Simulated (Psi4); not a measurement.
# GeH4 (germane) at SVWN5/def2-TZVP

Aim: the vertical singlet–triplet gap of GeH4 (germane) at SVWN5/def2-TZVP, from 2 runs. 

The calculation is run with Psi4 1.11.

4 further runs of the same task are left out: 4 that didn't finish.

## 1. The system as given

GeH4 has 5 atoms, charge 0, and is taken as a singlet. As SMILES, `[GeH4]`. The coordinates come from a PBE0-D4/def2-TZVP relaxation.

Bond lengths: Ge1–H2 1.534 Å, Ge1–H3 1.534 Å, Ge1–H4 1.534 Å, Ge1–H5 1.534 Å. Angles: H2–Ge1–H3 109.5°, H2–Ge1–H4 109.5°, H2–Ge1–H5 109.5°, H3–Ge1–H4 109.5°, H3–Ge1–H5 109.5°, H4–Ge1–H5 109.5°.

## 2. Energy and forces at SVWN5/def2-TZVP

calc.py

```python
import psi4

psi4.set_memory('1600 MB')
psi4.set_num_threads(1)
psi4.core.set_output_file('output.dat', False)

geom = psi4.geometry("""
Ge     0.000100     0.000100     0.000000
H      1.148100    -0.756300     0.680600
H     -1.238800    -0.030000     0.904200
H     -0.329200    -0.669100    -1.340600
H      0.419800     1.455400    -0.244100
units angstrom
symmetry c1
no_reorient
no_com
""")

options = {'basis': 'def2-TZVP', 'reference': 'rks', 'puream': True, 'e_convergence': 1e-09, 'd_convergence': 1e-08, 'scf_type': 'pk', 'dft_radial_points': 99, 'dft_spherical_points': 590}
psi4.set_options(options)

e, wfn = psi4.gradient('scf', dft_functional={"name": "SVWN5", "x_functionals": {"LDA_X": {}}, "c_functionals": {"LDA_C_VWN": {}}}, molecule=geom, return_wfn=True)
psi4.oeprop(wfn, 'MAYER_INDICES', 'DIPOLE', 'MULLIKEN_CHARGES')
print('gradient / Eh bohr^-1')
print(e.np.round(6))
print(f'energy = {wfn.energy():.10f} Eh')
```

Command:

```bash
$ python calc.py
```

output.dat:

```text
[...]
  Running in c1 symmetry.
[...]
  Nuclear repulsion =   45.420424199804401
[...]
  Multiplicity = 1
[...]
  Nalpha       = 18
  Nbeta        = 18
[...]
    Number of basis functions: 72
[...]
   @RKS iter   1: -2074.21154682604538   -1.01180e+00   4.62461e-02 DIIS/ADIIS
[...]
   @RKS iter  11: -2076.18872293646700   -9.09495e-13   6.90363e-10 DIIS
[...]
    Orbital Energies [Eh]
    ---------------------
    Doubly Occupied:
       1A   -396.322138     2A    -49.087760     3A    -43.758360
       4A    -43.758360     5A    -43.758360     6A     -5.936861
       7A     -4.170372     8A     -4.170372     9A     -4.170371
      10A     -1.096406    11A     -1.096405    12A     -1.096404
      13A     -1.093749    14A     -1.093749    15A     -0.517298
      16A     -0.308048    17A     -0.308024    18A     -0.308013
[...]
  @RKS Final Energy: -2076.18872293646700
   => Energetics <=
    Nuclear Repulsion Energy =             45.4204241998044012
    One-Electron Energy =               -2986.9272246611903938
    Two-Electron Energy =                 942.5296375085011960
    DFT Exchange-Correlation Energy =     -77.2115599835822906
    Empirical Dispersion Energy =           0.0000000000000000
    VV10 Nonlocal Energy =                  0.0000000000000000
    Total Energy =                      -2076.1887229364670020
[...]
  -Total Gradient:
     Atom            X                  Y                   Z
    ------   -----------------  -----------------  -----------------
       1        0.000018059308    -0.000009876062     0.000013682465
       2       -0.000279284797     0.000168417914    -0.000158707401
       3        0.000287469542     0.000000932062    -0.000210810791
       4        0.000068598043     0.000141455430     0.000303502545
       5       -0.000094547956    -0.000300816457     0.000052270349
[...]
 Multipole Moments:
 ------------------------------------------------------------------------------------
     Multipole            Electronic (a.u.)      Nuclear  (a.u.)        Total (a.u.)
 ------------------------------------------------------------------------------------
 L = 1.  Multiply by 2.5417464519 to convert [e a0] to [Debye]
 Dipole X            :         -0.0057131            0.0058582            0.0001451
 Dipole Y            :         -0.0059484            0.0060471            0.0000987
 Dipole Z            :         -0.0002056            0.0001890           -0.0000166
 Magnitude           :                                                    0.0001763
[...]
  Mulliken Charges: (a.u.)
   Center  Symbol    Alpha    Beta     Spin     Total
       1    GE    16.07473 16.07473  0.00000 -0.14946
       2     H     0.48131  0.48131  0.00000  0.03737
       3     H     0.48132  0.48132  0.00000  0.03736
       4     H     0.48132  0.48132  0.00000  0.03736
       5     H     0.48132  0.48132  0.00000  0.03737
   Total alpha = 18.00000, Total beta = 18.00000, Total charge =  0.00000
  Mayer Bond Indices:
[...]
```

The script printed:

```text
gradient / Eh bohr^-1
[[ 1.80e-05 -1.00e-05  1.40e-05]
 [-2.79e-04  1.68e-04 -1.59e-04]
 [ 2.87e-04  1.00e-06 -2.11e-04]
 [ 6.90e-05  1.41e-04  3.04e-04]
 [-9.50e-05 -3.01e-04  5.20e-05]]
energy = -2076.1887229365 Eh
```

Run time: 16 s. Hardware: 1 thread of AMD EPYC 7R43 (Zen 3), shared host; peak memory 0.44 GiB.

## 3. The triplet: a single-point energy at USVWN5/def2-TZVP

geh4.dat

```
memory 1.6 GB

molecule {
  0 3
  Ge     0.000100     0.000100     0.000000
  H      1.148100    -0.756300     0.680600
  H     -1.238800    -0.030000     0.904200
  H     -0.329200    -0.669100    -1.340600
  H      0.419800     1.455400    -0.244100
  units angstrom
  symmetry c1
}

set {
  basis def2-TZVP
  reference uks
  puream true
  e_convergence 1e-09
  d_convergence 1e-08
  scf_type pk
  dft_radial_points 99
  dft_spherical_points 590
  maxiter 200
}

e_tot, wfn = energy("scf", dft_functional={"name": "SVWN5", "x_functionals": {"LDA_X": {}}, "c_functionals": {"LDA_C_VWN": {}}}, return_wfn=True)
oeprop(wfn, "LOWDIN_CHARGES", "DIPOLE", "QUADRUPOLE", title="SCF")
```

Command:

```bash
$ psi4 -n 1 geh4.dat geh4.out
```

geh4.out:

```text
[...]
  Running in c1 symmetry.
[...]
  Nuclear repulsion =   45.420424199804401
[...]
  Multiplicity = 3
[...]
  Nalpha       = 19
  Nbeta        = 17
[...]
    Number of basis functions: 72
[...]
   @UKS iter   1: -2074.06636095105159   -8.66615e-01   4.52779e-02 ADIIS/DIIS
[...]
   @UKS iter  24: -2075.89522737603147   -6.82121e-12   7.85816e-09 DIIS
[...]
   @S^2 Observed:                2.001194305E+00
[...]
    Orbital Energies [Eh]
    ---------------------
    Alpha Occupied:
       1A   -396.357183     2A    -49.123654     3A    -43.796841
       4A    -43.793095     5A    -43.793093     6A     -5.973321
       7A     -4.214498     8A     -4.203338     9A     -4.203335
      10A     -1.141366    11A     -1.135604    12A     -1.135601
      13A     -1.127303    14A     -1.127300    15A     -0.574676
      16A     -0.396919    17A     -0.340504    18A     -0.340483
      19A     -0.048170
    Alpha Virtual:
      20A     -0.019245    21A     -0.017427    22A     -0.017408
      23A      0.102498    24A      0.102500    25A      0.119799
[...]
  @UKS Final Energy: -2075.89522737603147
   => Energetics <=
    Nuclear Repulsion Energy =             45.4204241998044012
    One-Electron Energy =               -2985.3686723212467768
    Two-Electron Energy =                 941.2275589635478354
    DFT Exchange-Correlation Energy =     -77.1745382181372719
    Empirical Dispersion Energy =           0.0000000000000000
    VV10 Nonlocal Energy =                  0.0000000000000000
    Total Energy =                      -2075.8952273760314711
[...]
 Multipole Moments:
 ------------------------------------------------------------------------------------
     Multipole            Electronic (a.u.)      Nuclear  (a.u.)        Total (a.u.)
 ------------------------------------------------------------------------------------
 L = 1.  Multiply by 2.5417464519 to convert [e a0] to [Debye]
 Dipole X            :         -0.1430766           -0.0005051           -0.1435817
 Dipole Y            :         -0.0032427           -0.0004041           -0.0036468
 Dipole Z            :          0.1047000            0.0001010            0.1048011
 Magnitude           :                                                    0.1777984
 L = 2.  Multiply by 1.3450342976 to convert [e a0^2] to [Debye ang]
 Quadrupole XX       :        -29.8054643           11.2037295          -18.6017348
 Quadrupole XY       :         -0.0617929            0.0003594           -0.0614335
[...]
```

It took 20 s on 1 thread of AMD EPYC 7R43 (Zen 3), shared host; peak memory 0.44 GiB.

## 4. Summary of results

Level: SVWN5/def2-TZVP.

| quantity | value |
| --- | --- |
| singlet: total energy | -2076.18872 Eh |
| singlet: dipole moment | 0.00 D |
| singlet: HOMO energy | -8.38 eV |
| singlet: LUMO energy | 0.01 eV |
| singlet: HOMO–LUMO gap | 8.39 eV |
| singlet: largest force on an atom | 0.019 eV/Å |
| triplet: total energy | -2075.89523 Eh |
| triplet: dipole moment | 0.45 D |
| triplet: HOMO energy (highest over α and β) | -1.31 eV |
| triplet: ⟨S²⟩ | 2.001 |
| vertical energy of the triplet above the singlet | 7.986 eV |

In words: At this shape the triplet lies 7.99 eV (771 kJ/mol) above the singlet.
